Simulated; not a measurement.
# BaO: the cost of one run

Program: an electronic-structure code. Level of theory: DFT LDA, scalar-relativistic. These are calculated values, not measurements.

**1. The structure to begin with**

It takes space group Fm-3m (No. 225, cubic). Conventional cell: a = 5.500 Å, b = 5.500 Å, c = 5.500 Å, α = 90.00°, β = 90.00°, γ = 90.00°. Ba (site symmetry m-3m) is surrounded by 6 O at 2.75 Å. Around O (site symmetry m-3m) lie 6 Ba at 2.75 Å.

Structure file:

```cif
data_structure
_symmetry_space_group_name_H-M 'P 1'
_symmetry_Int_Tables_number 1
_cell_length_a 3.8891
_cell_length_b 3.8891
_cell_length_c 3.8891
_cell_angle_alpha 60.000
_cell_angle_beta 60.000
_cell_angle_gamma 60.000
_cell_volume 41.59
loop_
_atom_site_label
_atom_site_type_symbol
_atom_site_fract_x
_atom_site_fract_y
_atom_site_fract_z
_atom_site_occupancy
Ba1 Ba 0.00000 0.00000 0.00000 1
O1 O 0.50000 0.50000 0.50000 1
```

Atoms are numbered in the order of the input: Ba1, O2.

**2. After the deformation**

Space group Fm-3m before, I4/mmm after.

**3. Full-potential LAPW**

Contents of input.yaml:

```yaml
crystal:
  lattice:
    - [0.0, 2.75, 2.8325]
    - [2.75, 0.0, 2.8325]
    - [2.75, 2.75, 0.0]
  atoms:
    - { symbol: Ba, position: [0.0, 0.0, 0.0] }
    - { symbol: O, position: [0.5, 0.5, 0.5] }
kpoints:
  mp_grid: { grid: [8, 8, 8] }
  band_path:
    path:
      - [0.0, 0.0, 0.0]
      - [0.0, 0.5, 0.5]
      - [0.25, 0.75, 0.5]
      - [0.0, 0.5, 0.0]
      - [0.0, 0.0, 0.0]
      - [0.5, 0.5, 0.0]
      - [0.3678244886, 0.6321755114, 0.0]
      - [-0.3678244886, 0.3678244886, 0.0]
      - [0.0, 0.0, 0.0]
    npoints: 5
scf:
  occupations: { method: fermi_dirac, width: 0.02 }
hamiltonian:
  xc: lda
  pseudopotentials: { kind: all_electron, lapw: { basis_error: 0.0005 } }
output:
  forces: true
  stress: true
  eigenvalues: true
```

Started as:

```bash
$ dft run input.yaml --threads 1 --pin off --max-ram 3072MiB --backend cpu --events-out ev --progress --plain --runs-dir out
```

What time and memory should one allow on 1 thread of Intel Xeon Platinum 8488C (Sapphire Rapids), shared host?

About 10 s, with a peak of 0.38 GiB.
